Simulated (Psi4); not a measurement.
# InCl3 (SMILES [Cl][In]([Cl])[Cl]): a chain of runs, part 2 of 3

Psi4 1.11.

### Step 4. The doublet cation: a geometry optimisation at UCAM-B3LYP/def2-SVPD (density fitting, core potential) (run 3)

File calc.py:

```python
import psi4

psi4.set_memory('1600 MB')
psi4.set_num_threads(1)
psi4.set_output_file('run.log', False)

mol = psi4.geometry("""
1 2
Cl    -0.38746189     0.99351973     4.24351418
In     0.02919060    -0.03478608    -0.01102655
Cl     1.94630830    -3.80822900    -1.20969306
Cl    -1.48787020     2.75132029    -3.05865590
units au
symmetry c1
""")

psi4.set_options({
    'basis': 'def2-SVPD',
    'reference': 'uks',
    'geom_maxiter': 50,
})

energy_value = psi4.optimize('CAM-B3LYP')
print(f'CAM-B3LYP energy: {energy_value:.10f} Eh')
mol.save_xyz_file('final.xyz', False)
```

Command:

```
python calc.py
```

run.log:

```text
-----------------------------------------

    			 OPTKING 3.0: for geometry optimizations

    			        with contributions from

    			-----------------------------------------

		 -- Optimization Parameters --
	GEOM_MAXITER                   =              50
	ALG_GEOM_MAXITER               =              50
	PRINT                          =               1
	OPT_TYPE                       =             MIN
	STEP_TYPE                      =             RFO
	PROGRAM                        =            PSI4
	STEEPEST_DESCENT_TYPE          =         OVERLAP
	CONJUGATE_GRADIENT_TYPE        =        FLETCHER
	OPT_COORDINATES                =        INTERNAL
	RFO_FOLLOW_ROOT                =           False
	RFO_ROOT                       =               0
	ACCEPT_SYMMETRY_BREAKING       =           False
	DYNAMIC_LVL                    =               0
	DYNAMIC_LVL_MAX                =               0
	IRC_STEP_SIZE                  =             0.2
	IRC_DIRECTION                  =         FORWARD
	IRC_POINTS                     =              20
	IRC_MODE                       =          NORMAL
	IRC_CONVERGENCE                =            -0.7
	INTRAFRAG_STEP_LIMIT           =             0.5
	INTRAFRAG_STEP_LIMIT_MIN       =           0.001
	INTRAFRAG_STEP_LIMIT_MAX       =             1.0
	INTERFRAG_STEP_LIMIT           =             0.5
	INTERFRAG_STEP_LIMIT_MIN       =           0.001
	INTERFRAG_STEP_LIMIT_MAX       =             1.0
	ENSURE_BT_CONVERGENCE          =           False
	SIMPLE_STEP_SCALING            =           False
	CONSECUTIVE_BACKSTEPS          =               0
	RFO_NORMALIZATION_MAX          =             100
	RSRFO_ALPHA_MAX                =     100000000.0
	PRINT_TRAJECTORY_XYZ_FILE      =           False
	WRITE_TRAJECTORY               =           False
	FROZEN_DISTANCE                =
	FROZEN_BEND                    =
gradient() will perform analytic gradient computation.

   => Loading Basis Set <=

    Name: DEF2-SVPD
    Role: ORBITAL
    Keyword: BASIS

    !!!  WARNING: ECP capability is in beta. Please check occupations closely.  !!!

         ---------------------------------------------------------
                                   SCF
                              UKS Reference
                        1 Threads,   1525 MiB Core
         ---------------------------------------------------------

  ==> Geometry <==

    Molecular point group: c1
    Full point group: C1

    Geometry (in Bohr), charge = 1, multiplicity = 2:

       Center              X                  Y                   Z               Mass
    ------------   -----------------  -----------------  -----------------  -----------------
         CL          -0.414012357210     1.021788157617     4.253229083253    34.968852682000
         IN           0.002640132790    -0.006517652383    -0.001311646747   114.903878776000
         CL           1.919757832790    -3.779960572383    -1.199978156747    34.968852682000
         CL          -1.514420667210     2.779588717617    -3.048940996747    34.968852682000

  Running in c1 symmetry.

  Rotational constants: A =      0.05975  B =      0.05891  C =      0.02966 [cm^-1]
  Rotational constants: A =   1791.31414  B =   1766.04319  C =    889.29453 [MHz]
  Nuclear repulsion =  357.313394138930164

  Charge       = 1
  Multiplicity = 2
  Electrons    = 71
  Nalpha       = 36
  Nbeta        = 35

  ==> Algorithm <==

  SCF Algorithm Type is DF.
  DIIS enabled.
  MOM disabled.
  Fractional occupation disabled.
  Guess Type is SAD.
  Energy threshold   = 1.00e-08
  Density threshold  = 1.00e-08
  Integral threshold = 1.00e-12

  ==> Primary Basis <==

  Basis Set: DEF2-SVPD
    Blend: DEF2-SVPD
    Number of shells: 45
    Number of basis functions: 113
    Number of Cartesian functions: 122
    Spherical Harmonics?: true
    Max angular momentum: 2

  Core potential: DEF2-SVPD
    Number of shells: 4
    Number of ECP primitives: 18
    Number of ECP core electrons: 28
    Max angular momentum: 3

  ==> DFT Potential <==

   => LibXC <=

    Version 7.1.2

   => Composite Functional: CAM-B3LYP <=

    CAM-B3LYP Hyb-GGA Exchange-Correlation Functional

    Deriv               =              1
    GGA                 =           TRUE
    Meta                =          FALSE

    Exchange Hybrid     =           TRUE
    MP2 Hybrid          =          FALSE

   => Exchange Functionals <=

    0.3500         Becke 88 [omega = 0.3300]
    0.4600   Short-range recipe for B88 functional - erf [omega = 0.3300]

   => Exact (HF) Exchange <=

    0.4600            HF,LR [omega = 0.3300]
    0.1900               HF

   => Correlation Functionals <=

    0.1900   Vosko, Wilk & Nusair (VWN5)
    0.8100   Lee, Yang & Parr

   => LibXC Density Thresholds  <==

    XC_HYB_GGA_XC_CAM_B3LYP:  1.00E-14

   => Molecular Quadrature <=

    Radial Scheme          =       TREUTLER
    Pruning Scheme         =           NONE
    Nuclear Scheme         =       TREUTLER

    Blocking Scheme        =         OCTREE
    BS radius alpha        =              1
    Pruning alpha          =              1
    Radial Points          =             75
    Spherical Points       =            302
    Total Points           =          87410
    Total Blocks           =            769
    Max Points             =            256
    Max Functions          =            106
    Weights Tolerance      =       1.00E-15

   => Loading Basis Set <=

[... 48 lines left out ...]
	   Step    Total Energy     Delta E     Max Force     RMS Force      Max Disp      RMS Disp   ~
[... 70 lines left out ...]
WARNING  [psi4.optking.history:302] 	Change in internal coordinate of 6.34e-01 exceeds limit of 5.00e-01.
[... 26 lines left out ...]
	Current energy:     -1570.0315930502
[... 63 lines left out ...]
	  Convergence Criteria     1.00e-06 *    3.00e-04 *             o    1.20e-03 *             o
[... 109 lines left out ...]
	Measures of convergence in internal coordinates in au.
[... 111 lines left out ...]
	                                 ==> Convergence Check <==
[... 82 lines left out ...]
	Current energy:     -1570.0714411226
[... 96 lines left out ...]
	  Convergence Criteria     1.00e-06 *    3.00e-04 *             o    1.20e-03 *             o
[... 111 lines left out ...]
	   Step    Total Energy     Delta E     Max Force     RMS Force      Max Disp      RMS Disp
[... 108 lines left out ...]
	Measures of convergence in internal coordinates in au.
[... 86 lines left out ...]
	Measures of convergence in internal coordinates in au. (Any backward steps not shown.)
[... 36 lines left out ...]
    VV10 Nonlocal Energy =                  0.0000000000000000
[... 161 lines left out ...]
	  Convergence Criteria     1.00e-06 *    3.00e-04 *             o    1.20e-03 *             o
[... 150 lines left out ...]
   @DF-UKS iter   5: -1570.06207818340613   -3.96841e-05   1.49110e-05 DIIS
[... 8 lines left out ...]
   @DF-UKS iter  14: -1570.06211192153683   -9.20863e-11   2.50886e-08 DIIS
[... 58 lines left out ...]
  @DF-UKS Final Energy: -1570.06211192158594
[... 34 lines left out ...]
 Dipole Y            :        -16.9481434           16.9728684            0.0247250
[... 198 lines left out ...]
   @DF-UKS iter   0: -1570.11995274345168   -1.57012e+03   1.12507e-03
[... 8 lines left out ...]
   @DF-UKS iter   9: -1570.06840901256305   -5.94127e-09   1.76500e-07 DIIS
[... 16 lines left out ...]
   @S   Expected:                5.000000000E-01
[... 18 lines left out ...]
    VV10 Nonlocal Energy =                  0.0000000000000000
[... 123 lines left out ...]
	  Convergence Criteria     1.00e-06 *    3.00e-04 *             o    1.20e-03 *             o
[... 112 lines left out ...]
   @DF-UKS iter   6: -1570.07144066616434   -5.71246e-07   2.57011e-06 DIIS
[... 16 lines left out ...]
   @Spin Contamination Metric:   7.484159898E-03
[... 18 lines left out ...]
    Two-Electron Energy =                1090.5093895465138303
[... 117 lines left out ...]
	                                 ==> Convergence Check <==
[... 100 lines left out ...]
   @DF-UKS iter   3: -1570.07171127633296   -2.02655e-05   6.05710e-06 DIIS
[... 8 lines left out ...]
   @DF-UKS iter  12: -1570.07171169585195   -6.59384e-11   1.48581e-08 DIIS
[... 23 lines left out ...]
  @DF-UKS Final Energy: -1570.07171169587764
[... 34 lines left out ...]
 Dipole Y            :        -14.8204124           15.0201550            0.1997426
[... 186 lines left out ...]
   @DF-UKS iter   0: -1570.06381038680456   -1.57006e+03   7.97930e-04
[... 8 lines left out ...]
   @DF-UKS iter   9: -1570.07163959851050   -1.33152e-08   1.35427e-07 DIIS
[... 16 lines left out ...]
   @S   Expected:                5.000000000E-01
[... 18 lines left out ...]
    VV10 Nonlocal Energy =                  0.0000000000000000
[... 123 lines left out ...]
	  Convergence Criteria     1.00e-06 *    3.00e-04 *             o    1.20e-03 *             o
[... 94 lines left out ...]
   @DF-UKS iter   6: -1570.07167750556255   -1.47273e-07   1.09049e-06 DIIS
[... 8 lines left out ...]
  Energy and wave function converged.
[... 26 lines left out ...]
    One-Electron Energy =               -2951.1175280343531995
[... 72 lines left out ...]
    Weights Tolerance      =       1.00E-15
[... 145 lines left out ...]
   @DF-UKS iter   2: -1570.07174865968364   -5.85356e-06   1.26143e-05 DIIS
[... 8 lines left out ...]
   @DF-UKS iter  11: -1570.07175047596411   -1.17325e-10   2.30394e-08 DIIS
[... 23 lines left out ...]
  @DF-UKS Final Energy: -1570.07175047605506
[... 34 lines left out ...]
 Dipole Y            :        -15.5137160           15.6817666            0.1680506
[... 186 lines left out ...]
   @DF-UKS iter   0: -1570.07194171211313   -1.57007e+03   3.41344e-04
[... 8 lines left out ...]
   @DF-UKS iter   9: -1570.07178204548973   -1.33855e-09   4.93635e-08 DIIS
[... 16 lines left out ...]
   @S   Observed:                5.000000000E-01
[... 18 lines left out ...]
    Total Energy =                      -1570.0717820457623475
[... 189 lines left out ...]
    Weights Tolerance      =       1.00E-15
[... 28 lines left out ...]
   @DF-UKS iter   7: -1570.07178180430583   -1.01113e-09   6.21674e-08 DIIS
[... 16 lines left out ...]
   @S   Observed:                5.000000000E-01
[... 28 lines left out ...]
    Beta Virtual:

      36A     -0.388821    37A     -0.299929    38A     -0.230819
      39A     -0.180772    40A     -0.113374    41A     -0.089800
      42A     -0.065056    43A     -0.060023    44A     -0.044506
[... 22 lines of this table left out ...]
     111A     16.429270   112A     17.407170   113A     60.599320

    Final Occupation by Irrep:
              A
    DOCC [    35 ]
    SOCC [     1 ]
    NA   [    36 ]
    NB   [    35 ]

  @DF-UKS Final Energy: -1570.07178180451797

   => Energetics <=

    Nuclear Repulsion Energy =            364.5147065571230200
    One-Electron Energy =               -2951.0892216824586285
    Two-Electron Energy =                1093.3230931411337679
    DFT Exchange-Correlation Energy =     -76.8203598203162130
    Empirical Dispersion Energy =           0.0000000000000000
    VV10 Nonlocal Energy =                  0.0000000000000000
    Total Energy =                      -1570.0717818045179683

  UHF NO Occupations:
  HONO-2 :   34  A 1.9996757
  HONO-1 :   35  A 1.9973126
  HONO-0 :   36  A 1.0000000
  LUNO+0 :   37  A 0.0026874
  LUNO+1 :   38  A 0.0003243
  LUNO+2 :   39  A 0.0002498
  LUNO+3 :   40  A 0.0000780

Computation Completed

Properties will be evaluated at   0.000000,   0.000000,   0.000000 [a0]

Properties computed using the SCF density matrix

 Multipole Moments:

 ------------------------------------------------------------------------------------
     Multipole            Electronic (a.u.)      Nuclear  (a.u.)        Total (a.u.)
 ------------------------------------------------------------------------------------

 L = 1.  Multiply by 2.5417464519 to convert [e a0] to [Debye]
 Dipole X            :          7.5971548           -7.6921579           -0.0950031
 Dipole Y            :        -14.9634173           15.1498012            0.1863839
 Dipole Z            :         -4.4025054            4.4673546            0.0648491
 Magnitude           :                                                    0.2190205

 ------------------------------------------------------------------------------------

	total time  =          6 seconds =       0.10 minutes

         ------------------------------------------------------------
                                   SCF GRAD
         ------------------------------------------------------------

  ==> Geometry <==

    Molecular point group: c1
    Full point group: C1

    Geometry (in Bohr), charge = 1, multiplicity = 2:

       Center              X                  Y                   Z               Mass
    ------------   -----------------  -----------------  -----------------  -----------------
         CL          -1.024891378210     2.158806794259     3.389444477321    34.968852682000
         IN           0.220657519135    -0.434587743443    -0.128150695061   114.903878776000
         CL           2.078093261026    -4.090372850736    -1.309892432675    34.968852682000
         CL          -1.778258694383     3.359574514294    -1.658462680800    34.968852682000

  Nuclear repulsion =  364.514706557123020

   => Molecular Quadrature <=

    Radial Scheme          =       TREUTLER
    Pruning Scheme         =           NONE
    Nuclear Scheme         =       TREUTLER

    Blocking Scheme        =         OCTREE
    BS radius alpha        =              1
    Pruning alpha          =              1
    Radial Points          =             75
    Spherical Points       =            302
    Total Points           =          87513
    Total Blocks           =            762
    Max Points             =            256
    Max Functions          =            107
    Weights Tolerance      =       1.00E-15

  -Total Gradient:
     Atom            X                  Y                   Z
    ------   -----------------  -----------------  -----------------
       1       -0.000102494150     0.000203146352    -0.000058258044
       2       -0.000088122476     0.000165474890     0.000249166557
       3       -0.000091369674     0.000184997279     0.000007406470
       4       -0.000111155795     0.000222521146    -0.000004392904

	total time  =          2 seconds =       0.03 minutes

    			-----------------------------------------

    			 OPTKING 3.0: for geometry optimizations

    			        with contributions from

    			-----------------------------------------

	                            ===> Fragment 1 <==

	 Z (Atomic Numbers)          Masses                          Geom
	      17.000000            34.968853         -1.02489138  2.15880679  3.38944448
	      49.000000            114.903879         0.22065752 -0.43458774 -0.12815070
	      17.000000            34.968853          2.07809326 -4.09037285 -1.30989243
	      17.000000            34.968853         -1.77825869  3.35957451 -1.65846268

	 - Coordinate -           - BOHR/RAD -       - ANG/DEG -
	 R(1,2)           =         4.544289           2.404734
	 R(2,3)           =         4.267475           2.258251
	 R(2,4)           =         4.553371           2.409540
[... 5 lines of this table left out ...]
	 O(4,2,1,3)       =         0.000589           0.033733

	        --- Internal Coordinate Step in ANG or DEG, aJ/ANG or AJ/DEG ---
	-------------------------------------------------------------------------------
	           Coordinate      Previous         Force          Change          New
	           ----------      --------        ------          ------        ------
	               R(1,2)       2.40473        0.00065        0.00046       2.40520
	               R(2,3)       2.25825       -0.00018       -0.00006       2.25819
	               R(2,4)       2.40954       -0.00041       -0.00051       2.40903
[... 5 lines of this table left out ...]
	           O(4,2,1,3)       0.03373       -0.00000       -0.01800       0.01574
	-------------------------------------------------------------------------------

	                                 ==> Convergence Check <==

	Measures of convergence in internal coordinates in au.

	Criteria marked as inactive (o), active & met (*), and active & unmet ( ).

	----------------------------------------------------------------------------------------------
	   Step    Total Energy     Delta E     Max Force     RMS Force      Max Disp      RMS Disp
	----------------------------------------------------------------------------------------------
	  Convergence Criteria     1.00e-06 *    3.00e-04 *             o    1.20e-03 *             o
	----------------------------------------------------------------------------------------------
	    15   -1570.07178180    2.41e-07 *    1.74e-04 *    7.94e-05 o    1.08e-03 *    6.60e-04 o  ~
	----------------------------------------------------------------------------------------------

Next Geometry in Ang
	Fragment 1 (Ang)

	   Cl  -0.5422339325   1.1420966108   1.7939036332
	   In   0.1167470917  -0.2296577416  -0.0686259211
	   Cl   1.0996396412  -2.1645775832  -0.6926612831
	   Cl  -0.9410694110   1.7778343166  -0.8775999614

    Final optimized geometry and variables:
    Molecular point group: c1
    Full point group: C1

    Geometry (in Bohr), charge = 1, multiplicity = 2:

    CL          -1.024891378210     2.158806794259     3.389444477321
    IN           0.220657519135    -0.434587743443    -0.128150695061
    CL           2.078093261026    -4.090372850736    -1.309892432675
    CL          -1.778258694383     3.359574514294    -1.658462680800

[set-up sections that repeat, and orbital energies of the middle runs, are left out above]
```

The script printed:

```text
Optimizer: Optimization complete!
CAM-B3LYP energy: -1570.0717818045 Eh
```

Wall time 2.5 min (1 thread of Intel Xeon 6975P-C (Granite Rapids), shared host); peak memory 0.69 GiB.

Steps, from the record of the run:

```csv
step,energy from the first frame kept (eV),largest force (eV/Å)
0,0.0000,0.3781
1,-0.0236,1.6058
2,0.3454,8.5108
3,-0.3897,3.3135
4,-0.5189,1.8193
5,-0.6478,0.6980
6,-0.4851,1.4477
7,-0.6564,0.9338
8,-0.7389,0.4414
9,-0.7463,0.1142
10,-0.7443,0.1437
11,-0.7454,0.0855
12,-0.7473,0.0502
13,-0.7482,0.0210
14,-0.7482,0.0160
```

After the run. Bond lengths: Cl1–In2 2.405 Å, In2–Cl3 2.258 Å, In2–Cl4 2.410 Å. Angles: Cl1–In2–Cl3 145.3°, Cl1–In2–Cl4 70.4°, Cl3–In2–Cl4 144.3°.

### Step 5. The doublet anion: the energy at UCAM-B3LYP/def2-SVPD (density fitting, core potential) (run 4)

File cl3in.xyz:

```xyz
4
Cl3In
Cl    -0.205036     0.525748     2.245571
In     0.015447    -0.018408    -0.005835
Cl     1.029942    -2.015228    -0.640142
Cl    -0.787347     1.455936    -1.618571
```

File run.py:

```python
import psi4

psi4.set_memory('1600 MB')
psi4.set_num_threads(1)
psi4.set_output_file('cl3in.out', False)

with open('cl3in.xyz') as f:
    atoms = ''.join(f.readlines()[2:])
molecule = psi4.geometry('-1 2\n' + atoms + 'symmetry c1')

psi4.set_options({
    'basis': 'def2-SVPD',
    'reference': 'uks',
})

result, w = psi4.energy("cam-b3lyp", molecule=molecule, return_wfn=True)
print('E =', round(result, 9))
for k, v in sorted(psi4.core.scalar_variables().items()):
    print(f'{k:45s} {v:18.10f}')
```

Command:

```
python run.py
```

cl3in.out, cut to the lines that bear on the results:

```text
[...]
    !!!  WARNING: ECP capability is in beta. Please check occupations closely.  !!!
[...]
  Running in c1 symmetry.
[...]
  Nuclear repulsion =  357.313393773660380
[...]
  Multiplicity = 2
[...]
  Nalpha       = 37
  Nbeta        = 36
[...]
    Number of basis functions: 113
[...]
   @DF-UKS iter   1: -1570.33201007798721   -9.27211e-01   5.27169e-03 DIIS/ADIIS
[...]
   @DF-UKS iter   8: -1570.54408943741009   -8.60878e-08   4.65230e-07 DIIS
[...]
   @S^2 Observed:                7.528463640E-01
[...]
  @DF-UKS Final Energy: -1570.54408943741009
   => Energetics <=
    Nuclear Repulsion Energy =            357.3133937736603798
    One-Electron Energy =               -2967.0525274586084379
    Two-Electron Energy =                1116.3998048360929261
    DFT Exchange-Correlation Energy =     -77.2047605885547341
    Empirical Dispersion Energy =           0.0000000000000000
    VV10 Nonlocal Energy =                  0.0000000000000000
    Total Energy =                      -1570.5440894374100935
[...]
```

Standard output:

```text
E = -1570.544089437
CURRENT ENERGY                                  -1570.5440894374
CURRENT REFERENCE ENERGY                        -1570.5440894374
DD SOLVATION ENERGY                                 0.0000000000
DFT FUNCTIONAL TOTAL ENERGY                     -1570.5440894374
DFT TOTAL ENERGY                                -1570.5440894374
DFT VV10 ENERGY                                     0.0000000000
DFT XC ENERGY                                     -77.2047605886
GRID ELECTRONS ALPHA                               36.9999944259
GRID ELECTRONS BETA                                35.9999942622
GRID ELECTRONS TOTAL                               72.9999886881
NUCLEAR REPULSION ENERGY                          357.3133937737
ONE-ELECTRON ENERGY                             -2967.0525274586
PCM POLARIZATION ENERGY                             0.0000000000
PE ENERGY                                           0.0000000000
SCF ITERATION ENERGY                            -1570.5440894374
SCF ITERATIONS                                      8.0000000000
SCF TOTAL ENERGY                                -1570.5440894374
TWO-ELECTRON ENERGY                              1116.3998048361
XC GRID RADIAL POINTS                              75.0000000000
XC GRID SPHERICAL POINTS                          302.0000000000
XC GRID TOTAL POINTS                            87416.0000000000
```

Run time: 7.2 s. Hardware: 1 thread of Intel Xeon 6975P-C (Granite Rapids), shared host; peak memory 0.62 GiB.

[end of part 2 of 3]
